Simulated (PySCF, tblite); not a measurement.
# C3H8BGaO: geometry, infrared bands and NMR shifts

Wanted: the infrared bands and NMR shifts of C3H8BGaO (`[GaH2][O]BC1CC1`), by calculation.

Computed with tblite 0.8.0 and PySCF 2.14.0, with density-fitted response routines of our own, on a single molecule in the gas phase. Atoms are numbered from 0 throughout.

**1. The starting structure**

14 atoms, charge 0, multiplicity 1; geometry from: force field or distance geometry start.

Bonds of the start (Å): Ga0–O1 1.81, O1–B2 1.48, B2–C3 1.61, C3–C4 1.52, C4–C5 1.51, C5–C3 1.50, Ga0–H6 1.60, Ga0–H7 1.55, B2–H8 1.19, C3–H9 1.11, C4–H10 1.10, C4–H11 1.09, C5–H12 1.10, C5–H13 1.11.

**2. Relaxing the molecule with GFN2-xTB**

The job: settings as JSON, then the geometry in Å.

```
{"job": {"kind": "relax", "xc": "GFN2-xTB", "basis": "xTB"}, "charge": 0, "multiplicity": 1}
Ga     2.788100     0.799300    -0.243700
O      1.282000    -0.070600    -0.756900
B      0.620300    -0.912900     0.262200
C     -0.975800    -0.766600     0.356500
C     -1.395400     0.660700     0.063600
C     -1.781600    -0.463300    -0.868600
H      4.093800    -0.116400    -0.328600
H      2.481300     2.177000     0.393500
H      1.178700    -0.941800     1.310100
H     -1.499300    -1.324800     1.165900
H     -0.644900     1.342700    -0.370300
H     -2.097800     1.045300     0.810200
H     -2.828000    -0.807400    -0.845100
H     -1.222000    -0.621800    -1.815400
```

Run with:

```sh
$ OMP_NUM_THREADS=1 python probes_run.py task.json out
```

One launch serves the whole session: the jobs run in the order shown.

Log:

```text
step      E/eV     max force
  0    -462.27806    3.189
  1    -462.58994    2.035
  2    -462.79520    2.444
  3    -462.87867    0.849
  4    -462.92565    0.494
  5    -462.95433    0.511
  6    -462.98747    0.592
  7    -463.01848    0.606
  8    -463.04302    0.566
  9    -463.06798    0.546
 10    -463.09555    0.475
 11    -463.12300    0.447
 12    -463.14907    0.442
 13    -463.17894    0.556
 14    -463.21796    0.625
 15    -463.26348    0.545
 16    -463.30385    0.597
 17    -463.33637    0.384
 18    -463.36203    0.428
 19    -463.38690    0.446
 20    -463.41103    0.485
 21    -463.43364    0.501
 22    -463.45132    0.359
 23    -463.46454    0.345
 24    -463.47300    0.286
 25    -463.47941    0.192
 26    -463.48678    0.208
 27    -463.49453    0.250
 28    -463.50175    0.244
 29    -463.50821    0.253
 30    -463.51571    0.223
 31    -463.52606    0.346
 32    -463.53873    0.442
 33    -463.54871    0.350
 34    -463.55437    0.152
 35    -463.55782    0.131
 36    -463.56074    0.184
 37    -463.56400    0.255
 38    -463.56714    0.217
 39    -463.56972    0.113
 40    -463.57144    0.105
 41    -463.57285    0.095
 42    -463.57479    0.124
 43    -463.57709    0.120
 44    -463.58008    0.175
 45    -463.58383    0.190
 46    -463.58861    0.158
 47    -463.59434    0.184
 48    -463.60036    0.181
 49    -463.60703    0.231
 50    -463.61505    0.235
 51    -463.62265    0.259
 52    -463.62982    0.248
 53    -463.63788    0.238
 54    -463.64587    0.315
 55    -463.65417    0.225
 56    -463.66051    0.307
 57    -463.66798    0.240
 58    -463.67281    0.187
 59    -463.67932    0.175
 60    -463.68304    0.156
 61    -463.68879    0.191
 62    -463.69336    0.121
 63    -463.69543    0.101
 64    -463.69642    0.069
 65    -463.69714    0.065
 66    -463.69772    0.057
 67    -463.69832    0.069
 68    -463.69894    0.071
 69    -463.69955    0.067
 70    -463.70010    0.068
 71    -463.70066    0.055
 72    -463.70132    0.076
 73    -463.70205    0.062
 74    -463.70270    0.064
 75    -463.70329    0.091
 76    -463.70406    0.101
 77    -463.70518    0.112
 78    -463.70663    0.123
 79    -463.70811    0.104
 80    -463.70938    0.093
 81    -463.71059    0.100
 82    -463.71193    0.108
 83    -463.71332    0.117
 84    -463.71456    0.094
 85    -463.71569    0.091
 86    -463.71687    0.091
 87    -463.71811    0.082
 88    -463.71917    0.076
 89    -463.71987    0.089
 90    -463.72051    0.090
 91    -463.72113    0.064
 92    -463.72178    0.050
 93    -463.72202    0.039
 94    -463.72234    0.036
 95    -463.72263    0.034
 96    -463.72281    0.026
 97    -463.72294    0.026
 98    -463.72303    0.021
 99    -463.72312    0.023
100    -463.72319    0.019
101    -463.72324    0.012
102    -463.72326    0.011
103    -463.72327    0.007
```

Hardware: 1 thread of Arm Neoverse V1, shared host.

Step by step: (not every step is listed)

| step | energy from step 0 (eV) | largest force (eV/Å) |
| --- | --- | --- |
| 0 | 0.0000 | 3.1892 |
| 1 | -0.3119 | 2.0350 |
| 2 | -0.5171 | 2.4436 |
| 3 | -0.6006 | 0.8485 |
| 4 | -0.6476 | 0.4938 |
| 5 | -0.6763 | 0.5113 |
| 6 | -0.7094 | 0.5921 |
| 7 | -0.7404 | 0.6057 |
| 8 | -0.7650 | 0.5657 |
| 17 | -1.0583 | 0.3842 |
| 26 | -1.2087 | 0.2079 |
| 35 | -1.2798 | 0.1308 |
| 44 | -1.3020 | 0.1753 |
| 53 | -1.3598 | 0.2380 |
| 62 | -1.4153 | 0.1212 |
| 71 | -1.4226 | 0.0553 |
| 80 | -1.4313 | 0.0930 |
| 89 | -1.4418 | 0.0892 |
| 98 | -1.4450 | 0.0215 |
| 99 | -1.4451 | 0.0226 |
| 100 | -1.4451 | 0.0189 |
| 101 | -1.4452 | 0.0121 |
| 102 | -1.4452 | 0.0108 |
| 103 | -1.4452 | 0.0075 |

Distances of close pairs at the start and the end, largest changes first:

| bond | before (Å) | after (Å) | change (Å) |
| --- | --- | --- | --- |
| O1–B2 | 1.478 | 1.336 | -0.142 |
| Ga0–O1 | 1.813 | 1.731 | -0.082 |
| Ga0–H6 | 1.597 | 1.545 | -0.052 |
| B2–C3 | 1.606 | 1.572 | -0.034 |
| C3–H9 | 1.114 | 1.083 | -0.031 |
| C4–C5 | 1.510 | 1.483 | -0.028 |
| C5–H12 | 1.102 | 1.080 | -0.022 |
| C5–H13 | 1.111 | 1.093 | -0.019 |

The next job starts from the end point, and lists it.

**3. Harmonic vibrations with GFN2-xTB**

The job: settings as JSON, then the geometry in Å.

```
{"job": {"kind": "ir", "xc": "GFN2-xTB", "basis": "xTB"}, "charge": 0, "multiplicity": 1}
Ga     2.274434     0.749747    -0.577266
O      1.527236    -0.439356     0.434755
B      0.487746    -1.101009     0.952297
C     -0.966324    -0.743055     0.474612
C     -1.288973     0.713569     0.219737
C     -1.160113    -0.215679    -0.928463
H      3.324647     0.177010    -1.554434
H      1.973096     2.255317    -0.354347
H      0.678909    -1.936321     1.762212
H     -1.787959    -1.334436     0.860035
H     -0.485028     1.427687     0.385507
H     -2.267848     1.081933     0.488352
H     -2.043688    -0.504681    -1.477760
H     -0.266812    -0.131199    -1.551803
```

Log:

```text
mode    cm-1     km/mol
  1      20.3      1.35
  2      69.7      2.49
  3      96.8      1.37
  4     186.9      0.79
  5     250.4      1.24
  6     276.1      0.25
  7     408.6    178.86
  8     421.9     45.41
  9     423.8     76.14
 10     585.6     27.91
 11     691.7    232.08
 12     749.4     58.28
 13     790.7      5.83
 14     811.0      5.52
 15     867.3     21.25
 16     930.5      1.94
 17    1006.7     26.11
 18    1012.6     40.61
 19    1051.1     17.22
 20    1058.2      2.43
 21    1084.3     23.17
 22    1105.8      0.51
 23    1152.7      0.38
 24    1242.1     12.75
 25    1291.4    420.83
 26    1338.8     19.59
 27    1422.6      0.34
 28    1472.8      2.75
 29    1679.1    486.78
 30    1721.9    344.22
 31    2543.2    221.63
 32    2912.0    109.75
 33    2976.8     55.81
 34    3050.7     49.02
 35    3080.2     18.86
 36    3090.4     64.86
```

The strongest bands and the atoms that carry them (share of the mass-weighted mode):

| cm⁻¹ | km/mol | atoms |
| --- | --- | --- |
| 409 | 178.9 | H6 47 %, H7 45 % |
| 424 | 76.1 | H7 38 %, H6 35 %, O1 15 % |
| 692 | 232.1 | H7 49 %, H6 48 % |
| 1291 | 420.8 | B2 58 %, O1 28 % |
| 1679 | 486.8 | H7 98 % |
| 1722 | 344.2 | H6 98 % |
| 2543 | 221.6 | H8 92 % |
| 2912 | 109.8 | H13 92 % |

**4. NMR shieldings: PBE0/pcSseg-1**

Settings changed since step 3:

```diff
@@ -1,2 +1,2 @@
-{"job": {"kind": "ir", "xc": "GFN2-xTB", "basis": "xTB"}, "charge": 0, "multiplicity": 1}
+{"job": {"kind": "nmr", "xc": "PBE0", "basis": "pcSseg-1"}, "charge": 0, "multiplicity": 1}
 Ga     2.274434     0.749747    -0.577266
```

With the program's defaults for keys left out, this is: GIAO PBE0/pcSseg-1 NMR shielding, non-relativistic, gas phase.

Log:

```text
coarse grid: 53096 points
cycle   1  E = -2143.1615705950  dE =  2.186e-01  |g| = 1.223e+00  |ddm| = 3.379e+00
cycle   2  E = -2142.6308889660  dE =  5.307e-01  |g| = 2.043e+00  |ddm| = 1.827e+00
cycle   3  E = -2143.3136253676  dE = -6.827e-01  |g| = 3.963e-01  |ddm| = 1.436e+00
cycle   4  E = -2143.3409462265  dE = -2.732e-02  |g| = 9.878e-02  |ddm| = 2.825e-01
cycle   5  E = -2143.3420969629  dE = -1.151e-03  |g| = 1.470e-02  |ddm| = 7.339e-02
cycle   6  E = -2143.3421417774  dE = -4.481e-05  |g| = 5.789e-03  |ddm| = 1.838e-02
cycle   7  E = -2143.3421498504  dE = -8.073e-06  |g| = 1.380e-03  |ddm| = 6.158e-03
final grid: 112312 points
cycle   8  E = -2143.3421186548  dE =  1.616e-07  |g| = 1.708e-03  |ddm| = 3.161e-03
cycle   9  E = -2143.3421181359  dE =  5.189e-07  |g| = 2.243e-03  |ddm| = 3.113e-03
cycle  10  E = -2143.3421193494  dE = -1.214e-06  |g| = 1.294e-04  |ddm| = 1.819e-03
cycle  11  E = -2143.3421193526  dE = -3.137e-09  |g| = 3.117e-05  |ddm| = 9.926e-05
cycle  12  E = -2143.3421193527  dE = -1.801e-10  |g| = 6.759e-06  |ddm| = 2.503e-05
converged SCF energy = -2143.3421193527

GIAO shielding tensors (ppm)
atom      isotropic    diamagn.    paramagn.     s11        s22        s33       span
  0 Ga    1337.773    2638.914   -1301.141   1151.688   1286.375   1575.255    423.568
  1 O      101.311     401.199    -299.888     -7.194     29.279    281.848    289.042
  2 B       51.804     192.131    -140.328      0.659     57.096     97.656     96.997
  3 C      182.910     256.720     -73.810    141.340    183.590    223.802     82.462
  4 C      180.312     252.725     -72.413    156.577    174.486    209.873     53.296
  5 C      177.622     253.115     -75.493    152.595    170.445    209.825     57.231
  6 H       26.128      27.382      -1.254     20.003     20.597     37.786     17.784
  7 H       25.910      27.823      -1.913     19.293     22.127     36.310     17.017
  8 H       25.597      29.339      -3.742     23.771     24.081     28.940      5.169
  9 H       31.206      32.439      -1.233     24.970     27.286     41.362     16.392
 10 H       31.044      32.910      -1.867     23.895     30.004     39.231     15.336
 11 H       31.056      30.920       0.136     24.883     26.408     41.877     16.994
 12 H       30.881      30.882      -0.001     24.560     26.549     41.534     16.975
 13 H       31.826      33.301      -1.474     25.057     30.855     39.566     14.509
```

It took 22 s on 1 thread of Arm Neoverse V1, shared host; peak memory 0.75 GiB.

Shifts follow as δ = σ(reference) − σ, with reference shieldings (ppm) from runs at the same level and on the same kind of geometry: 1H TMS 31.72, 13C TMS 186.9, 17O H2O 336.1, 11B BF3·OEt2 100.1. The references are single molecules in the gas phase, so shifts against H2O, NH3, PH3, H3PO4 or CFCl3 are not on the usual liquid scales and can be off by tens of ppm. Atoms listed in one row are averaged.

| atoms | environment | σ (ppm) | δ (ppm) |
| --- | --- | --- | --- |
| C4, C5 | three-membered-ring carbon | 179.0 | 8.0 |
| C3 | three-membered-ring carbon | 182.9 | 4.0 |
| H8 | hydrogen on a boron bonded to C, O | 25.60 | 6.12 |
| H6, H7 | hydrogen on a Ga bonded to O | 26.02 | 5.70 |
| H11, H12 | hydrogen on a three-membered-ring carbon | 30.97 | 0.75 |
| H9 | hydrogen on a three-membered-ring carbon | 31.21 | 0.51 |
| H10, H13 | hydrogen on a three-membered-ring carbon | 31.43 | 0.28 |
| Ga0 | Ga bonded to O, 2 H | 1338 | – |
| O1 | oxygen bonded to B, Ga | 101.3 | 234.8 |
| B2 | boron bonded to C, O, H | 51.8 | 48.3 |

The run also stored atomic charges by several schemes (e):

| atoms | Mulliken | IAO | Hirshfeld | ESP fit |
| --- | --- | --- | --- | --- |
| Ga0 | 0.67 | 0.71 | 0.50 | 0.80 |
| O1 | -0.68 | -0.57 | -0.29 | -0.42 |
| B2 | 0.49 | 0.27 | 0.18 | 0.27 |
| C3 | -0.45 | -0.30 | -0.12 | -0.10 |
| C4, C5 | -0.23 | -0.26 | -0.09 | -0.32 |

Mayer bond orders: Ga0–O1 0.75, O1–B2 1.23, B2–C3 0.93, C3–C4 0.93, C4–C5 0.98, C5–C3 0.94.

Ring of atoms C3, C4, C5: NICS(0) -45.6, NICS(1) -9.0, NICS(1)zz -27.4 ppm (means of both faces).

In rings of three or four atoms NICS is ruled by the nearby σ bonds, so it says little on aromaticity.

**5. Outcome**

```
                                                               quantity                             value
                              strongest single infrared mode (GFN2-xTB)             1679 cm⁻¹, 487 km/mol
                                           zero-point energy (GFN2-xTB)                     61.3 kcal/mol
13C shifts against TMS (PBE0/pcSseg-1, means over atoms taken as alike)                      8.0, 4.0 ppm
 1H shifts against TMS (PBE0/pcSseg-1, means over atoms taken as alike)  6.12, 5.70, 0.75, 0.51, 0.28 ppm
                                 17O shifts against H2O (PBE0/pcSseg-1)                         234.8 ppm
                            11B shifts against BF3·OEt2 (PBE0/pcSseg-1)                          48.3 ppm
                                       shieldings of Ga (PBE0/pcSseg-1)                    Ga0 1337.8 ppm
```

**Reading.** Relaxing lowered the energy by 1.445 eV in 103 steps; the close pair that moved most is O1–B2, from 1.478 to 1.336 Å. All 36 modes are real, so the xTB geometry is a minimum. The strongest single mode, at 1679 cm⁻¹, moves mainly H7. GFN2-xTB is a fitted tight-binding method: band positions and strengths are rough. Its intensities can rank the bands wrongly. At PBE0/pcSseg-1: The widest tensor belongs to Ga0: span 424 ppm, with a paramagnetic part of -1301 ppm. Spin-orbit coupling is left out, which matters for shieldings and couplings at and beside the heavy atoms.
